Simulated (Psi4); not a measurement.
# GeH4 (SMILES [H][Ge]([H])([H])[H]): PBE/cc-pVTZ

Aim: the energy change on altering one bond length of GeH4 at PBE/cc-pVTZ, from 2 runs. 

The calculation is run with Psi4 1.11.

2 further runs of the same task are left out: 2 set aside as unsound or not needed.

## (1) Starting point

The species is GeH4 (5 atoms), meant as a singlet with charge 0. SMILES: `[H][Ge]([H])([H])[H]`. The shape comes from GFN2-xTB, which is rough for such elements, and wasn't checked as a minimum.

Bond lengths: Ge1–H2 1.482 Å, Ge1–H3 1.483 Å, Ge1–H4 1.482 Å, Ge1–H5 1.483 Å. Angles: H2–Ge1–H3 109.4°, H2–Ge1–H4 109.5°, H2–Ge1–H5 109.5°, H3–Ge1–H4 109.6°, H3–Ge1–H5 109.5°, H4–Ge1–H5 109.4°.

## (2) The energy at PBE/cc-pVTZ

Contents of geh4.json:

```json
{
  "schema_name": "qcschema_input",
  "schema_version": 1,
  "molecule": {
    "schema_name": "qcschema_molecule",
    "schema_version": 2,
    "symbols": ["Ge", "H", "H", "H", "H"],
    "geometry": [0.00022677, 0.00083148, -0.00041574, 0.02169406, -0.03429853, 2.80042294, 2.63597897, 0.01895395, -0.9514771, -1.3371891, 2.29403303, -0.89501209, -1.32071069, -2.27951993, -0.95351801],
    "molecular_charge": 0,
    "molecular_multiplicity": 1,
    "fix_symmetry": "c1"
  },
  "driver": "energy",
  "model": {
    "method": "pbe",
    "basis": "cc-pVTZ"
  },
  "keywords": {
    "puream": true,
    "e_convergence": 1e-09,
    "d_convergence": 1e-08,
    "scf_type": "pk",
    "dft_radial_points": 99,
    "dft_spherical_points": 590
  }
}
```

Command:

```bash
$ psi4 --qcschema geh4.json -n 1 --memory 1600MB
```

stdout:

```text
[...]
  Running in c1 symmetry.
[...]
  Nuclear repulsion =   46.996950828299795
[...]
  Multiplicity = 1
[...]
  Nalpha       = 18
  Nbeta        = 18
[...]
    Number of basis functions: 99
[...]
   @RKS iter   1: -2077.53941473778514   -1.41116e+00   2.41851e-02 DIIS/ADIIS
[...]
   @RKS iter  10: -2079.09119704327532   -4.09273e-12   9.81457e-10 DIIS
[...]
    Orbital Energies [Eh]
    ---------------------
    Doubly Occupied:
       1A   -397.056352     2A    -49.168243     3A    -43.780571
       4A    -43.780568     5A    -43.780566     6A     -5.964790
       7A     -4.179037     8A     -4.179031     9A     -4.179025
      10A     -1.087979    11A     -1.087972    12A     -1.087967
      13A     -1.084740    14A     -1.084732    15A     -0.519254
      16A     -0.310152    17A     -0.309975    18A     -0.309873
[...]
  @RKS Final Energy: -2079.09119704327532
   => Energetics <=
    Nuclear Repulsion Energy =             46.9969508282997950
    One-Electron Energy =               -2990.2170957927896779
    Two-Electron Energy =                 944.2969256375582745
    DFT Exchange-Correlation Energy =     -80.1679777163435290
    Empirical Dispersion Energy =           0.0000000000000000
    VV10 Nonlocal Energy =                  0.0000000000000000
    Total Energy =                      -2079.0911970432753151
[...]
 Multipole Moments:
 ------------------------------------------------------------------------------------
     Multipole            Electronic (a.u.)      Nuclear  (a.u.)        Total (a.u.)
 ------------------------------------------------------------------------------------
 L = 1.  Multiply by 2.5417464519 to convert [e a0] to [Debye]
 Dipole X            :          0.0007627           -0.0006061            0.0001566
 Dipole Y            :          0.0030109           -0.0022224            0.0007885
 Dipole Z            :         -0.0013506            0.0011112           -0.0002394
 Magnitude           :                                                    0.0008388
[...]
```

The result, in JSON:

```text
{
 "driver": "energy",
 "model": {
  "method": "pbe",
  "basis": "cc-pVTZ"
 },
 "success": true,
 "return_result": -2079.0911970432753,
 "properties": {
  "calcinfo_nbasis": 99,
  "calcinfo_nmo": 99,
  "calcinfo_nalpha": 18,
  "calcinfo_nbeta": 18,
  "calcinfo_natom": 5,
  "nuclear_repulsion_energy": 46.996950828299795,
  "return_energy": -2079.0911970432753,
  "scf_one_electron_energy": -2990.2170957927897,
  "scf_two_electron_energy": 944.2969256375583,
  "scf_xc_energy": -80.16797771634353,
  "scf_dipole_moment": [0.00015660479192473875, 0.0007884969535530348, -0.00023941506704580617],
  "scf_total_energy": -2079.0911970432753,
  "scf_iterations": 10
 }
}
```

Wall time 26 s (1 thread of Intel Xeon Platinum 8488C (Sapphire Rapids), shared host); peak memory 1.6 GiB.

## (3) The distorted shape

Contents of geh4.inp:

```
memory 1600 mb

molecule system {
  Ge     1.60508613    -2.75094235     1.07307342
  H      1.62655342    -2.78607236     3.87391210
  H      4.24083833    -2.73281988     0.12201206
  H     -1.33718910     2.29403303    -0.89501209
  H      0.28414867    -5.03129376     0.11997115
  units au
  symmetry c1
}

set {
  reference            rks
  puream               true
  e_convergence        1e-09
  d_convergence        1e-08
  scf_type             pk
  dft_radial_points    99
  dft_spherical_points 590
}

result, w = energy('pbe/cc-pVTZ', return_wfn=True)
```

Command:

```bash
$ psi4 -i geh4.inp -o geh4.out -n 1
```

geh4.out:

```text
[...]
  Running in c1 symmetry.
[...]
  Nuclear repulsion =   40.506815275692091
[...]
  Multiplicity = 1
[...]
  Nalpha       = 18
  Nbeta        = 18
[...]
    Number of basis functions: 99
[...]
   @RKS iter   1: -2076.86930682698539   -9.95388e-01   2.46520e-02 ADIIS/DIIS
[...]
   @RKS iter  24: -2078.95132114524313    4.54747e-13   1.67335e-09 DIIS
[...]
    Orbital Energies [Eh]
    ---------------------
    Doubly Occupied:
       1A   -397.101312     2A    -49.210735     3A    -43.824997
       4A    -43.822580     5A    -43.822578     6A     -6.006267
       7A     -4.224702     8A     -4.218288     9A     -4.218284
      10A     -1.129189    11A     -1.128658    12A     -1.128653
      13A     -1.124128    14A     -1.124121    15A     -0.529508
      16A     -0.335538    17A     -0.335464    18A     -0.216286
[...]
  @RKS Final Energy: -2078.95132114524313
   => Energetics <=
    Nuclear Repulsion Energy =             40.5068152756920909
    One-Electron Energy =               -2975.9647619815532380
    Two-Electron Energy =                 936.5134527987178217
    DFT Exchange-Correlation Energy =     -80.0068272381000014
    Empirical Dispersion Energy =           0.0000000000000000
    VV10 Nonlocal Energy =                  0.0000000000000000
    Total Energy =                      -2078.9513211452431278
[...]
 Multipole Moments:
 ------------------------------------------------------------------------------------
     Multipole            Electronic (a.u.)      Nuclear  (a.u.)        Total (a.u.)
 ------------------------------------------------------------------------------------
 L = 1.  Multiply by 2.5417464519 to convert [e a0] to [Debye]
 Dipole X            :          1.2892537           -0.8585100            0.4307436
 Dipole Y            :         -2.2077616            1.4687835           -0.7389782
 Dipole Z            :          0.8611362           -0.5727400            0.2883961
 Magnitude           :                                                    0.9026634
[...]
```

Run time: 47 s. Hardware: 1 thread of Intel Xeon Platinum 8488C (Sapphire Rapids), shared host; peak memory 1.6 GiB.

## (4) Summary of results

At PBE/cc-pVTZ:

| quantity | value |
| --- | --- |
| first shape: total energy | -2079.09120 Eh |
| first shape: dipole moment | 0.00 D |
| first shape: HOMO energy | -8.43 eV |
| first shape: LUMO energy | 0.63 eV |
| first shape: HOMO–LUMO gap | 9.06 eV |
| distorted shape: total energy | -2078.95132 Eh |
| distorted shape: dipole moment | 2.29 D |
| distorted shape: HOMO energy | -5.89 eV |
| distorted shape: LUMO energy | -4.50 eV |
| distorted shape: HOMO–LUMO gap | 1.38 eV |
| energy change with the Ge1–H4 bond stretched from 1.482 to 3.261 Å | 3.806 eV |

One bond (distorted shape) is far stretched, which a spin-restricted single reference describes badly; a broken-symmetry solution may lie lower. With the Ge1–H4 bond stretched from 1.482 to 3.261 Å the energy rises by 3.81 eV (367 kJ/mol). The first shape isn't relaxed at this level, so the change isn't measured from a minimum. A restricted reference can't describe the breaking bond well at this length.
